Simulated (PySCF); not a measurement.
# TaH3: singlet, from a PBE0 minimum start

The task is one start of a wider search on TaH3: the singlet, from a PBE0 minimum start. It is relaxed, tested by its Hessian and followed downhill if it is a saddle.

The runs use PySCF 2.14.0; PBE0, basis Ta def2-TZVP with ECP60, H def2-TZVP, scalar-relativistic core potentials, no spin–orbit coupling, density fitting.

## (1) The system as given

4 atoms, charge 0, spin multiplicity 1.

Bond lengths: Ta1–H2 1.770 Å, Ta1–H3 1.770 Å, Ta1–H4 1.770 Å. Angles: H2–Ta1–H3 120.0°, H2–Ta1–H4 120.0°, H3–Ta1–H4 120.0°.

Z-matrix (Å, degrees; charge 0 multiplicity 1):
```
Ta
H  1 1.7699
H  1 1.7699 2 120.00
H  1 1.7699 2 120.00 3 180.00
```

## (2) Finding the electronic state

One driver script runs all steps and calls PySCF; scf.py shows how it sets up the SCF of each step. The optimiser is the driver's own. After this first run the driver tries any further starts and a stability analysis.

File scf.py:

```python
from pyscf import gto, scf, dft
mol = gto.M(atom='''
Ta     0.000000     0.000000    -0.000000
H     -0.000090    -0.000000     1.769917
H      1.532838    -0.000000    -0.884881
H     -1.532748     0.000000    -0.885036''',
    basis={'Ta': 'def2-TZVP', 'H': 'def2-TZVP'},
    ecp={'Ta': 'def2-TZVP'},
    charge=0, spin=0)
mf = dft.RKS(mol, xc='PBE0')
mf.grids.atom_grid = (50, 194)
aux = {'Ta': 'def2-universal-JKFIT', 'H': 'def2-universal-JKFIT'}
mf = mf.density_fit(auxbasis=aux)
mf.conv_tol = 1e-08
mf.diis_space = 10
mf.max_cycle = 60
mf.init_guess = 'minao'
mf.verbose = 4
mf.kernel()
```

Launch:

```
OMP_NUM_THREADS=2 python axn.py task.json out
```

Standard output:

```text
init E= -40.0253912701661
cycle= 1 E= -58.5093550784676  delta_E= -18.5  |g|= 0.617  |ddm|= 4.66
  HOMO = -0.055529462567256  LUMO = 0.0223330905238308  gap/eV = 2.11875
cycle= 2 E= -58.4376112529916  delta_E= 0.0717  |g|= 0.736  |ddm|= 2.37
  HOMO = -0.188641534433332  LUMO = -0.0975512184351944  gap/eV = 2.47869
cycle= 3 E= -58.6248194659243  delta_E= -0.187  |g|= 0.0339  |ddm|= 1.52
  HOMO = -0.184108836719114  LUMO = -0.0901888418294182  gap/eV = 2.55569
cycle= 4 E= -58.625293790251  delta_E= -0.000474  |g|= 0.00447  |ddm|= 0.0626
  HOMO = -0.184698658799858  LUMO = -0.0904865242121098  gap/eV = 2.56364
cycle= 5 E= -58.6253025699416  delta_E= -8.78e-06  |g|= 0.000329  |ddm|= 0.0138
  HOMO = -0.184781013472083  LUMO = -0.0906063122496236  gap/eV = 2.56262
cycle= 6 E= -58.6253026857469  delta_E= -1.16e-07  |g|= 5.23e-05  |ddm|= 0.00181
  HOMO = -0.184769285396611  LUMO = -0.0905898205037511  gap/eV = 2.56275
cycle= 7 E= -58.6253026885688  delta_E= -2.82e-09  |g|= 9.43e-06  |ddm|= 0.00026
  HOMO = -0.184766171930138  LUMO = -0.0905860186342684  gap/eV = 2.56277
Extra cycle  E= -58.6253026885501  delta_E= 1.87e-11  |g|= 1.23e-05  |ddm|= 3.59e-05
converged SCF energy = -58.6253026885501
```

This step, with its further starts and checks, ran for 1.9 s (2 threads of Arm Neoverse N1, shared host).

No lower closed-shell solution turned up in the test of internal stability.

## (3) Relaxing the singlet from the PBE0 minimum start

The program finds D3h symmetry in the start, which this walk keeps. The walk stops when the largest gradient is under 0.0003 Eh/bohr and the energy has settled too.

scf.py, as its differences from that of step 2:

```diff
@@ -3,3 +3,3 @@
-Ta     0.000000     0.000000    -0.000000
-H     -0.000090    -0.000000     1.769917
-H      1.532838    -0.000000    -0.884881
+Ta     0.000000     0.000000     0.000000
+H     -0.000090     0.000000     1.769917
+H      1.532838     0.000000    -0.884881
@@ -17 +16,0 @@
-mf.init_guess = 'minao'
```

The optimiser's trace:

| step | energy (Eh) | change (kJ/mol) | largest symmetric gradient (Eh/bohr) |
| --- | --- | --- | --- |
| 0 | -58.625303 | 0.00 | 0.00000 |

The walk took 1 s.

After 0 steps and 0.0 kJ/mol it ends at D3h: Ta–H 1.770 Å (×3); H–Ta–H 120.0° (×3).

## (4) Hessian and properties

On the finer grid the gradient is checked again; gradients at displacements of ±0.02 bohr then give force constants and infrared intensities.

scf.py, as its differences from that of step 3:

```diff
@@ -3 +3 @@
-Ta     0.000000     0.000000     0.000000
+Ta     0.000000     0.000000    -0.000000
@@ -11 +11 @@
-mf.grids.atom_grid = (50, 194)
+mf.grids.atom_grid = (75, 302)
@@ -14 +14 @@
-mf.conv_tol = 1e-08
+mf.conv_tol = 1e-10
```

This SCF starts from the last density.

SCF at the final geometry:

```text
init E= -58.6253365240138
  HOMO = -0.184766932056537  LUMO = -0.0905865697310632  gap/eV = 2.56278
cycle= 1 E= -58.6253365240141  delta_E= -2.98e-13  |g|= 5.39e-07  |ddm|= 1.53e-06
  HOMO = -0.184766943944422  LUMO = -0.0905865882317394  gap/eV = 2.56278
Extra cycle  E= -58.625336524014  delta_E= 5.68e-14  |g|= 5.57e-07  |ddm|= 1.44e-06
converged SCF energy = -58.625336524014
```

The whole step took 12 s.

Geometry: D3h; Ta–H 1.770 Å (×3); H–Ta–H 120.0° (×3).

Modes, for the most abundant isotopes:

```
symmetry  ω (cm⁻¹)  IR (km/mol)     type
    a2''       311         63.6     bend
      e'       798          5.6     bend
      e'      1863          542  stretch
     a1'      1868          0.0  stretch
```

Every mode is real; the point is a minimum.

Constants and moments:

```yaml
Dipole_moment: 0.00 D
Highest_occupied_level: -5.03 eV
Lowest_empty_level: -2.46 eV
Rotational_constants: 3.56, 3.56, 1.78 cm⁻¹
Zero-point_energy: 44.9 kJ/mol
Principal_polarisabilities: 53.2, 53.2, 75.1 bohr³
Atomisation_energy_without_zero-point_energy: 787 kJ/mol
Principal_traceless_quadrupole_moments_about_the_centre_of_mass: -1.39, 0.69, 0.69 D Å
Entropy_at_298.15_K_and_1_bar: 237.2 J/(mol K)
Heat_capacity_Cp_at_298.15_K: 45.9 J/(mol K)
Enthalpy_at_298.15_K_above_0_K: 11.41 kJ/mol
Rotational_symmetry_number: 6
```

Populations by atom (charges in e):

```tsv
atom	Mulliken	Löwdin	polar tensor	Mayer order to Ta1
Ta1	0.40	0.43	0.64	–
H2,3,4	-0.13	-0.14	-0.21	0.98
```

Outer orbital energies (eV). occupied: -75.53, -41.15, -41.15, -40.65, -10.40, -8.99, -8.99, -5.03; empty: -2.46, -2.46, -1.96, -1.96.

Mulliken populations on Ta1 (outside its core potential): s 3.23, p 6.33, d 3.01, f 0.03.

## (5) A spin-polarised start

A stability analysis found the closed shell of the lowest minimum unstable towards spin polarisation, so the unrestricted solution is followed.

The program finds D3h symmetry in the start, which may break. Threshold on the gradient: 0.0003 Eh/bohr, with a further test on the energy change.

scf.py, as its differences from that of step 4:

```diff
@@ -3 +3 @@
-Ta     0.000000     0.000000    -0.000000
+Ta    -0.000000     0.000000     0.000000
@@ -10,2 +10,2 @@
-mf = dft.RKS(mol, xc='PBE0')
-mf.grids.atom_grid = (75, 302)
+mf = dft.UKS(mol, xc='PBE0')
+mf.grids.atom_grid = (50, 194)
@@ -14 +14 @@
-mf.conv_tol = 1e-10
+mf.conv_tol = 1e-08
```

Energy and gradient, step by step:

| step | energy (Eh) | change (kJ/mol) | largest gradient (Eh/bohr) |
| --- | --- | --- | --- |
| 0 | -58.642143 | 0.00 | 0.00333 |
| 1 | -58.642263 | -0.31 | 0.00225 |
| 2 | -58.642352 | -0.55 | 0.00076 |
| 3 | -58.642355 | -0.56 | 0.00042 |
| 4 | -58.642357 | -0.56 | 0.00012 |

The walk took 9.9 s.

Positions (Å) and forces (eV/Å) along the way:

```
step 0
Ta   0.000   0.000   0.000  -0.022   0.000   0.002
H    0.000   0.000   1.770  -0.084   0.000   0.105
H    1.533   0.000  -0.885   0.171   0.000  -0.133
H   -1.533   0.000  -0.885  -0.065   0.000   0.026
step 1
Ta   0.004   0.000  -0.001  -0.009   0.000   0.003
H   -0.010   0.000   1.773  -0.057   0.000   0.036
H    1.541   0.000  -0.894   0.116   0.000  -0.072
H   -1.535   0.000  -0.879  -0.049   0.000   0.033
step 2
Ta   0.013   0.001  -0.005   0.006  -0.001   0.000
H   -0.032   0.000   1.774   0.005   0.001  -0.039
H    1.561   0.000  -0.908  -0.021   0.000   0.025
H   -1.542   0.000  -0.861   0.010   0.000   0.014
step 3
Ta   0.012  -0.002  -0.005   0.004   0.002   0.000
H   -0.030   0.001   1.772   0.000  -0.001  -0.022
H    1.560   0.001  -0.906  -0.004   0.000   0.011
H   -1.542   0.000  -0.861   0.000  -0.001   0.010
step 4
Ta   0.012   0.004  -0.006   0.001  -0.004   0.001
H   -0.029  -0.001   1.770  -0.002   0.001  -0.003
H    1.560  -0.001  -0.904   0.006   0.001  -0.001
H   -1.542  -0.001  -0.860  -0.005   0.001   0.003
```

It settles in C2v symmetry, 0.6 kJ/mol below the start, after 4 steps: Ta–H 1.774 Å, Ta–H 1.776 Å, Ta–H 1.790 Å; H–Ta–H 117.5°, H–Ta–H 121.1°, H–Ta–H 121.4°.

## (6) Is it a minimum? Harmonic modes

As before: finer grid, then central differences.

scf.py, as its differences from that of step 5:

```diff
@@ -3,4 +3,4 @@
-Ta    -0.000000     0.000000     0.000000
-H     -0.000090     0.000000     1.769917
-H      1.532838     0.000000    -0.884881
-H     -1.532748     0.000000    -0.885036''',
+Ta     0.000876     0.000000    -0.000506
+H     -0.040215    -0.000039     1.773710
+H      1.551481     0.000072    -0.895740
+H     -1.556178    -0.000035    -0.852040''',
@@ -11 +11 @@
-mf.grids.atom_grid = (50, 194)
+mf.grids.atom_grid = (75, 302)
@@ -14 +14 @@
-mf.conv_tol = 1e-08
+mf.conv_tol = 1e-10
```

Log of the central SCF (cycles and frontier levels):

```text
init E= -58.6423948525643
[... the frontier-level lines of each cycle are left out ...]
cycle= 1 E= -58.6423948525645  delta_E= -2.13e-13  |g|= 1.76e-07  |ddm|= 9.48e-07
Extra cycle  E= -58.6423948525649  delta_E= -3.69e-13  |g|= 1.69e-07  |ddm|= 8.65e-07
converged SCF energy = -58.6423948525649  <S^2> = 0.92605974  2S+1 = 2.1689258
```

The whole step ran for 50 s (2 threads of Arm Neoverse N1, shared host).

Geometry: C2v; Ta–H 1.775 Å (×2), Ta–H 1.790 Å; H–Ta–H 117.3°, H–Ta–H 121.3° (×2).

Modes, for the most abundant isotopes:

```json
{"ω (cm⁻¹)": "252", "IR (km/mol)": "108", "type": "bend"}
{"ω (cm⁻¹)": "705", "IR (km/mol)": "0.2", "type": "bend"}
{"ω (cm⁻¹)": "749", "IR (km/mol)": "18.2", "type": "bend"}
{"ω (cm⁻¹)": "1785", "IR (km/mol)": "394", "type": "stretch"}
{"ω (cm⁻¹)": "1819", "IR (km/mol)": "334", "type": "stretch"}
{"ω (cm⁻¹)": "1853", "IR (km/mol)": "73.0", "type": "stretch"}
```

No imaginary mode, so this is a minimum.

The SCF density has lower symmetry than the nuclear frame, so the modes carry no labels.

Constants and moments:

| Item | Value |
| --- | --- |
| Dipole moment | 0.01 D |
| Highest occupied level | -5.60 eV |
| Lowest empty level | -2.40 eV |
| Rotational constants | 3.639, 3.408, 1.76 cm⁻¹ |
| Zero-point energy | 42.8 kJ/mol |
| Principal polarisabilities | 46.9, 56.2, 62.8 bohr³ |
| Atomisation energy without zero-point energy | 831 kJ/mol |
| Principal traceless quadrupole moments about the centre of mass | -2.01, -0.76, 2.77 D Å |
| Entropy at 298.15 K and 1 bar | 248.6 J/(mol K) |
| Heat capacity Cp at 298.15 K | 47.4 J/(mol K) |
| Enthalpy at 298.15 K above 0 K | 11.73 kJ/mol |
| Rotational symmetry number | 2 |
| Spin squared ⟨S²⟩ | 0.926 |

Populations by atom (charges in e):

```
atom  Mulliken  Löwdin  polar tensor  spin (Mulliken)  Mayer order to Ta1
 Ta1      0.42    0.43          0.80             0.00                   –
H2,4     -0.14   -0.14         -0.28             0.00                0.98
  H3     -0.15   -0.15         -0.25             0.00                0.98
```

Outer orbital energies (eV). α occupied: -75.12, -40.85, -40.75, -40.23, -10.07, -8.62, -8.60, -5.60; empty: -2.40, -1.81, -1.72, -1.63. β occupied: -75.12, -40.85, -40.75, -40.23, -10.07, -8.62, -8.60, -5.60; empty: -2.40, -1.81, -1.72, -1.63.

Mulliken populations on Ta1 (outside its core potential): s 3.03, p 6.37, d 3.16, f 0.02.

## (7) The points found, side by side

| spin | group | bonds | imaginary modes (cm⁻¹) | ΔE (kJ/mol) | with zero-point energy |
| --- | --- | --- | --- | --- | --- |
| broken-symmetry (Ms = 0) | C2v (density of lower symmetry) | Ta–H 1.775 Å (×2), Ta–H 1.790 Å | none | 0.0 | 0.0 |
| singlet | D3h | Ta–H 1.770 Å (×3) | none | 44.8 | 46.8 |

## (8) Outcome

| quantity | value |
| --- | --- |
| minimum | broken-symmetry (Ms = 0), C2v |
| geometry | Ta–H 1.775 Å (×2), Ta–H 1.790 Å; H–Ta–H 117.3°, H–Ta–H 121.3° (×2) |
| wavenumbers (cm⁻¹) | 252, 705, 749, 1785, 1819, 1853 |
| dipole moment | 0.01 D |
| highest occupied, lowest empty level (either spin) | -5.60, -2.40 eV |
| polar-tensor charge of Ta1 | +0.80 e |
| zero-point energy | 42.8 kJ/mol |
| entropy at 298.15 K | 248.6 J/(mol K) |
| atomisation energy (no zero-point energy) | 831 kJ/mol |
| ⟨S²⟩ | 0.926 |

What this shows: The PBE0 minimum start (D3h) ends in a minimum of C2v symmetry. The determinant is spin-contaminated (⟨S²⟩ = 0.93 against 0.00), so it is no pure spin state. The strongest infrared band lies at 1785 cm⁻¹ (stretch). The dipole vanishes although Ta1 carries +0.8 e by the polar tensor: the bond dipoles cancel. Other starts or spin states, not run here, may lie lower. The determinant is spin-contaminated (⟨S²⟩ = 0.93, pure value 0.00). The SCF density has lower symmetry than the nuclear frame. Spin–orbit coupling, left out here, can matter for elements this heavy.

The search up to here took 77 s.
